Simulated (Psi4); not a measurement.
**[SiCl3]+ (SMILES Cl[Si+](Cl)Cl): B3LYP/6-31G(d) (Cartesian functions)**

What is the energy change on altering one bond length of [SiCl3]+ at B3LYP/6-31G* (Cartesian functions)? 

Program for the calculation: Psi4 1.11.

1 further run of the same task is left out (set aside as unsound or not needed).

### Step 1. The structure to begin with

[SiCl3]+: 4 atoms, total charge +1, spin state singlet. SMILES: `Cl[Si+](Cl)Cl`. The coordinates come from a PBE0-D4/def2-TZVP relaxation.

Bond lengths: Cl1–Si2 1.947 Å, Si2–Cl3 1.947 Å, Si2–Cl4 1.947 Å. Angles: Cl1–Si2–Cl3 120.0°, Cl1–Si2–Cl4 120.0°, Cl3–Si2–Cl4 120.0°.

### Step 2. Energy and gradient at B3LYP/6-31G(d) (Cartesian functions)

The input, cl3si.dat:

```
memory 1600 MB

molecule molecule1 {
  1 1
  Cl    -1.556000    -0.622300     0.990900
  Si     0.000000    -0.000100    -0.000100
  Cl     1.772000    -0.669600     0.449500
  Cl    -0.216000     1.292000    -1.440300
  units angstrom
  symmetry c1
  no_reorient
  no_com
}

set basis 6-31G*
set puream false
set e_convergence 1e-09
set d_convergence 1e-08
set scf_type pk
set dft_radial_points 99
set dft_spherical_points 590

gradient("b3lyp")
print_variables()
```

Command:

```sh
psi4 cl3si.dat cl3si.out -n 1
```

cl3si.out:

```text
[...]
  Running in c1 symmetry.
[...]
  Nuclear repulsion =  330.127150927455659
[...]
  Multiplicity = 1
[...]
  Nalpha       = 32
  Nbeta        = 32
[...]
    Number of basis functions: 76
[...]
   @RKS iter   1: -1669.84832899288267    6.08898e-01   3.12406e-03 ADIIS/DIIS
[...]
   @RKS iter   8: -1669.87781133281169   -1.50067e-11   6.29526e-09 DIIS
[...]
    Orbital Energies [Eh]
    ---------------------
    Doubly Occupied:
       1A   -101.807014     2A   -101.807013     3A   -101.807010
       4A    -66.515073     5A     -9.725969     6A     -9.725967
       7A     -9.725942     8A     -7.488061     9A     -7.488060
      10A     -7.488040    11A     -7.481342    12A     -7.481325
      13A     -7.481322    14A     -7.479660    15A     -7.479660
      16A     -7.479656    17A     -5.656600    18A     -4.018421
      19A     -4.014015    20A     -4.014015    21A     -1.130039
      22A     -1.089649    23A     -1.089646    24A     -0.774467
      25A     -0.679255    26A     -0.679253    27A     -0.631448
      28A     -0.595316    29A     -0.595315    30A     -0.583477
      31A     -0.583475    32A     -0.560491
[...]
  @RKS Final Energy: -1669.87781133281169
   => Energetics <=
    Nuclear Repulsion Energy =            330.1271509274556593
    One-Electron Energy =               -2949.3130522147353076
    Two-Electron Energy =                1034.2583391448526982
    DFT Exchange-Correlation Energy =     -84.9502491903846959
    Empirical Dispersion Energy =           0.0000000000000000
    VV10 Nonlocal Energy =                  0.0000000000000000
    Total Energy =                      -1669.8778113328116888
[...]
 Multipole Moments:
 ------------------------------------------------------------------------------------
     Multipole            Electronic (a.u.)      Nuclear  (a.u.)        Total (a.u.)
 ------------------------------------------------------------------------------------
 L = 1.  Multiply by 2.5417464519 to convert [e a0] to [Debye]
 Dipole X            :          0.0000160            0.0000000            0.0000160
 Dipole Y            :         -0.0007207            0.0005669           -0.0001538
 Dipole Z            :         -0.0007330            0.0005669           -0.0001661
 Magnitude           :                                                    0.0002269
[...]
  -Total Gradient:
     Atom            X                  Y                   Z
    ------   -----------------  -----------------  -----------------
       1        0.010256846427     0.004105440301    -0.006528538379
       2       -0.000000810663    -0.000009267818    -0.000009155374
       3       -0.011677270404     0.004411476951    -0.002953766350
       4        0.001423246357    -0.008508125315     0.009491694603
[...]
```

Run time: 17 s. Hardware: 1 thread of AMD EPYC 7R43 (Zen 3), shared host; peak memory 0.63 GiB.

### Step 3. The distorted shape at the same level

The input, input.dat:

```
memory 1.6 GB

molecule system {
  1 1
  Cl    -1.523602    -0.816105     1.206918
  Si     0.032398    -0.193905     0.215918
  Cl     1.804398    -0.863405     0.665518
  Cl    -0.216000     1.292000    -1.440300
  symmetry c1
  no_reorient
  no_com
}

set basis 6-31G*
set puream false
set e_convergence 1e-09
set d_convergence 1e-08
set scf_type pk
set dft_radial_points 99
set dft_spherical_points 590

energy_value, wavefunction = gradient("b3lyp", return_wfn=True)
oeprop(wavefunction, "MAYER_INDICES", "MULLIKEN_CHARGES", "LOWDIN_CHARGES")
print_variables()
```

Command:

```sh
psi4 input.dat output.dat -n 1
```

output.dat:

```text
[...]
  Running in c1 symmetry.
[...]
  Nuclear repulsion =  315.293458268249083
[...]
  Multiplicity = 1
[...]
  Nalpha       = 32
  Nbeta        = 32
[...]
    Number of basis functions: 76
[...]
   @RKS iter   1: -1669.81221276353335    4.19843e-01   3.53480e-03 DIIS/ADIIS
[...]
   @RKS iter  10: -1669.85662566673227   -6.13909e-12   4.79494e-09 DIIS
[...]
    Orbital Energies [Eh]
    ---------------------
    Doubly Occupied:
       1A   -101.818743     2A   -101.818740     3A   -101.788081
       4A    -66.531075     5A     -9.737316     6A     -9.737301
       7A     -9.701903     8A     -7.499527     9A     -7.499513
      10A     -7.492659    11A     -7.492647    12A     -7.490990
      13A     -7.490988    14A     -7.466049    15A     -7.456667
      16A     -7.455415    17A     -5.668560    18A     -4.030735
      19A     -4.026314    20A     -4.025703    21A     -1.128356
      22A     -1.099069    23A     -1.042329    24A     -0.776620
      25A     -0.683335    26A     -0.656792    27A     -0.628702
      28A     -0.595567    29A     -0.592152    30A     -0.585547
      31A     -0.550531    32A     -0.543649
[...]
  @RKS Final Energy: -1669.85662566673227
   => Energetics <=
    Nuclear Repulsion Energy =            315.2934582682490827
    One-Electron Energy =               -2919.7404129809315236
    Two-Electron Energy =                1019.4682546405763333
    DFT Exchange-Correlation Energy =     -84.8779255946261628
    Empirical Dispersion Energy =           0.0000000000000000
    VV10 Nonlocal Energy =                  0.0000000000000000
    Total Energy =                      -1669.8566256667322705
[...]
 Multipole Moments:
 ------------------------------------------------------------------------------------
     Multipole            Electronic (a.u.)      Nuclear  (a.u.)        Total (a.u.)
 ------------------------------------------------------------------------------------
 L = 1.  Multiply by 2.5417464519 to convert [e a0] to [Debye]
 Dipole X            :         -2.8371089            2.9387207            0.1016117
 Dipole Y            :         16.9709756          -17.5788749           -0.6078993
 Dipole Z            :        -18.9175941           19.5948801            0.6772860
 Magnitude           :                                                    0.9157417
[...]
  -Total Gradient:
     Atom            X                  Y                   Z
    ------   -----------------  -----------------  -----------------
       1        0.010082823042     0.001938758200    -0.004017920751
       2        0.008348276853    -0.049948034688     0.055656846783
       3       -0.010778000618     0.002233568003    -0.000622353080
       4       -0.007652920593     0.045774676403    -0.051015366100
[...]
  Mulliken Charges: (a.u.)
   Center  Symbol    Alpha    Beta     Spin     Total
       1    CL     8.42894  8.42894  0.00000  0.14211
       2    SI     6.63655  6.63655  0.00000  0.72690
       3    CL     8.42894  8.42894  0.00000  0.14211
       4    CL     8.50556  8.50556  0.00000 -0.01112
   Total alpha = 32.00000, Total beta = 32.00000, Total charge =  1.00000
  Lowdin Charges: (a.u.)
   Center  Symbol    Alpha    Beta     Spin     Total
       1    CL     8.41651  8.41651  0.00000  0.16698
       2    SI     6.67683  6.67683  0.00000  0.64634
[...]
```

It took 18 s on 1 thread of AMD EPYC 7R43 (Zen 3), shared host; peak memory 0.62 GiB.

### Step 4. Summary of results

Level: B3LYP/6-31G* (Cartesian functions).

```
                                                           quantity           value
                                          first shape: total energy  -1669.87781 Eh
                                           first shape: HOMO energy       -15.25 eV
                                           first shape: LUMO energy        -8.70 eV
                                         first shape: HOMO–LUMO gap         6.55 eV
                              first shape: largest force on an atom      0.660 eV/Å
                                      distorted shape: total energy  -1669.85663 Eh
                                       distorted shape: HOMO energy       -14.79 eV
                                       distorted shape: LUMO energy        -9.33 eV
                                     distorted shape: HOMO–LUMO gap         5.46 eV
                          distorted shape: largest force on an atom      3.869 eV/Å
energy change with the Si2–Cl4 bond stretched from 1.947 to 2.239 Å        0.576 eV
```

What this shows: With the Si2–Cl4 bond stretched from 1.947 to 2.239 Å the energy rises by 0.58 eV (55.6 kJ/mol). The first shape isn't relaxed at this level, so the change isn't measured from a minimum. The largest force (first shape) is 0.66 eV/Å: the shape isn't a stationary point for this species at this level.
